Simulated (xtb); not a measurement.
# GFN0-xTB run of CH3Cl2FOSi (SMILES CO[Si](F)(Cl)Cl)

Aim: the vertical singlet–triplet gap of CH3Cl2FOSi at GFN0-xTB, from 2 runs. 

The calculation is run with xtb 6.7.1.

23 further runs of the same task are left out: 23 set aside as unsound or not needed.

### Step 1. The molecule

The species is CH3Cl2FOSi (9 atoms), meant as a singlet with charge 0. As SMILES, `CO[Si](F)(Cl)Cl`. The coordinates come from a PBE0-D4/def2-TZVP relaxation. This is one conformer, not always the lowest.

Bond lengths: C1–O2 1.418 Å, O2–Si3 1.604 Å, Si3–F4 1.581 Å, Si3–Cl5 2.012 Å, Si3–Cl6 2.028 Å, C1–H7 1.089 Å, C1–H8 1.093 Å, C1–H9 1.093 Å. Some angles: C1–O2–Si3 126.7°, O2–Si3–F4 111.1°, O2–Si3–Cl5 108.1°, O2–Si3–Cl6 111.5°, F4–Si3–Cl5 108.6°, F4–Si3–Cl6 106.5°, Cl5–Si3–Cl6 111.1°, O2–C1–H7 107.5°, O2–C1–H8 110.8°, O2–C1–H9 110.9°.

### Step 2. Energy and forces at GFN0-xTB

Input file xtb.inp:

```
$chrg 0
$spin 0
$end
```

Input file coord:

```
$coord angs
     0.2676000    -1.1466000     0.8255000  C
     0.7011000    -0.2442000    -0.1784000  O
    -0.1481000     0.9556000    -0.8200000  Si
    -1.3805000     0.4031000    -1.6414000  F
     1.0543000     1.9717000    -2.0732000  Cl
    -0.9092000     2.1756000     0.6096000  Cl
     1.1199000    -1.7677000     1.0985000  H
    -0.5360000    -1.7859000     0.4517000  H
    -0.0806000    -0.6080000     1.7108000  H
$end
```

Run with:

```bash
$ xtb coord --gfn 0 --input xtb.inp --grad -P 1 | tee xtb.out
```

Log:

```text
* xtb version 6.7.1
[...]
          :  # basis functions                  48          :
[...]
          :  # electrons                        38          :
[...]
 Zeroth order Hamiltonian       ...        0 min,  0.000 sec ( 16.550%)
[...]
         ::                     SUMMARY                     ::
         :::::::::::::::::::::::::::::::::::::::::::::::::::::
         :: total energy             -21.377682063344 Eh    ::
         :: gradient norm              0.046854949815 Eh/a0 ::
         :: HOMO-LUMO gap              5.970738466097 eV    ::
         ::.................................................::
         :: H0 energy                -21.358735218343 Eh    ::
         :: repulsion energy           0.129116917153 Eh    ::
         :: electrostat energy        -0.132326294547 Eh    ::
         :: -> Gsolv                   0.000000000000 Eh    ::
         ::    -> Gsasa                0.000000000000 Eh    ::
         ::    -> Gshift               0.000000000000 Eh    ::
         :: dispersion energy         -0.003069366081 Eh    ::
         :: short-range corr.         -0.012668101525 Eh    ::
         :: add. restraining           0.000000000000 Eh    ::
         :: total charge              -0.000000000000 e     ::
         :::::::::::::::::::::::::::::::::::::::::::::::::::::
[...]
        19        2.0000           -0.4218876             -11.4801 (HOMO)
        20                         -0.2024670              -5.5094 (LUMO)
[...]
     #   Z          covCN         q      C6AA      α(0)
     1   6          3.694    -0.037    23.931     7.080
     2   8          1.620    -0.437    21.441     6.262
     3  14          3.155     0.765   167.256    26.740
     4   9          0.706    -0.257    11.903     3.975
     5  17          0.807    -0.194   103.152    15.524
     6  17          0.807    -0.219   103.946    15.584
     7   1          0.925     0.137     1.486     1.906
     8   1          0.924     0.123     1.589     1.971
     9   1          0.924     0.120     1.616     1.988
[...]
     #   Z sym  total        # sym  WBO       # sym  WBO       # sym  WBO
 ---------------------------------------------------------------------------
     1   6      3.944 --     7      0.981     8      0.980     9      0.978
                             2      0.976
     2   8      2.201 --     3      1.106     1      0.976
     3  14      4.119 --     2      1.106     5      1.017     4      0.986
                             6      0.976
     4   9      1.056 --     3      0.986
     5  17      1.096 --     3      1.017
     6  17      1.062 --     3      0.976
     7   1      1.005 --     1      0.981
     8   1      0.993 --     1      0.980
     9   1      0.992 --     1      0.978
 ---------------------------------------------------------------------------
[...]
          | TOTAL ENERGY              -21.377682063344 Eh   |
          | GRADIENT NORM               0.046854949815 Eh/α |
          | HOMO-LUMO GAP               5.970738466097 eV   |
           -------------------------------------------------
[...]
```

Standard error:

```text
normal termination of xtb
```

It took 0.022 s on 1 thread of Arm Neoverse V2, shared host.

### Step 3. The triplet, same level

Input file struc.xyz:

```xyz
9

C      0.267600    -1.146600     0.825500
O      0.701100    -0.244200    -0.178400
Si    -0.148100     0.955600    -0.820000
F     -1.380500     0.403100    -1.641400
Cl     1.054300     1.971700    -2.073200
Cl    -0.909200     2.175600     0.609600
H      1.119900    -1.767700     1.098500
H     -0.536000    -1.785900     0.451700
H     -0.080600    -0.608000     1.710800
```

Run with:

```bash
$ xtb struc.xyz --gfn 0 -u 2 --grad > struc.out 2> xtb.err
```

Log:

```text
* xtb version 6.7.1
[...]
          :  # basis functions                  48          :
[...]
          :  # electrons                        38          :
[...]
 Zeroth order Hamiltonian       ...        0 min,  0.000 sec ( 16.336%)
[...]
         ::                     SUMMARY                     ::
         :::::::::::::::::::::::::::::::::::::::::::::::::::::
         :: total energy             -21.158277051784 Eh    ::
         :: gradient norm              0.106254168973 Eh/a0 ::
         :: HOMO-LUMO gap              0.385292557409 eV    ::
         ::.................................................::
         :: H0 energy                -21.139330206783 Eh    ::
         :: repulsion energy           0.129116917153 Eh    ::
         :: electrostat energy        -0.132326294547 Eh    ::
         :: -> Gsolv                   0.000000000000 Eh    ::
         ::    -> Gsasa                0.000000000000 Eh    ::
         ::    -> Gshift               0.000000000000 Eh    ::
         :: dispersion energy         -0.003069366081 Eh    ::
         :: short-range corr.         -0.012668101525 Eh    ::
         :: add. restraining           0.000000000000 Eh    ::
         :: total charge              -0.000000000000 e     ::
         :::::::::::::::::::::::::::::::::::::::::::::::::::::
[...]
        20        0.9994           -0.2024670              -5.5094 (HOMO)
        21        0.0006           -0.1883078              -5.1241 (LUMO)
[...]
     #   Z          covCN         q      C6AA      α(0)
     1   6          3.694    -0.037    23.931     7.080
     2   8          1.620    -0.437    21.441     6.262
     3  14          3.155     0.765   167.256    26.740
     4   9          0.706    -0.257    11.903     3.975
     5  17          0.807    -0.194   103.152    15.524
     6  17          0.807    -0.219   103.946    15.584
     7   1          0.925     0.137     1.486     1.906
     8   1          0.924     0.123     1.589     1.971
     9   1          0.924     0.120     1.616     1.988
[...]
     #   Z sym  total        # sym  WBO       # sym  WBO       # sym  WBO
 ---------------------------------------------------------------------------
     1   6      3.954 --     2      1.033     7      0.978     9      0.935
                             8      0.928
     2   8      2.293 --     1      1.033     3      1.001
     3  14      4.116 --     5      1.044     6      1.007     2      1.001
                             4      0.986
     4   9      1.131 --     3      0.986
     5  17      1.197 --     3      1.044
     6  17      1.198 --     3      1.007
     7   1      1.007 --     1      0.978
     8   1      1.004 --     1      0.928
     9   1      0.994 --     1      0.935
 ---------------------------------------------------------------------------
[...]
          | TOTAL ENERGY              -21.158277051784 Eh   |
          | GRADIENT NORM               0.106254168973 Eh/α |
          | HOMO-LUMO GAP               0.385292557409 eV   |
           -------------------------------------------------
[...]
```

Standard error:

```text
normal termination of xtb
```

Wall time 0.022 s (1 thread of Arm Neoverse V2, shared host).

### Step 4. What came out

Level: GFN0-xTB.

| quantity | value |
| --- | --- |
| singlet: total energy | -21.37768 Eh |
| singlet: dipole moment | 1.94 D |
| singlet: HOMO energy | -11.48 eV |
| singlet: LUMO energy | -5.51 eV |
| singlet: HOMO–LUMO gap | 5.97 eV |
| singlet: dispersion energy | -8.06 kJ/mol |
| singlet: largest force on an atom | 1.654 eV/Å |
| singlet: mean polarisability (D4 model) | 81.0 bohr³ |
| triplet: total energy | -21.15828 Eh |
| triplet: dipole moment | 9.31 D |
| triplet: HOMO energy (partly filled) | -5.51 eV |
| triplet: LUMO energy | -5.12 eV |
| triplet: dispersion energy | -8.06 kJ/mol |
| triplet: largest force on an atom | 2.926 eV/Å |
| triplet: mean polarisability (D4 model) | 81.0 bohr³ |
| vertical energy of the triplet above the singlet | 5.970 eV |

What this shows: The method runs without spin polarisation, so open shells lack the exchange term that lowers high spin: such gaps come out too high and can have the wrong sign. The largest force (singlet) is 1.65 eV/Å: the shape isn't a stationary point for this species at this level. At this shape the triplet lies 5.97 eV (138 kcal/mol) above the singlet.
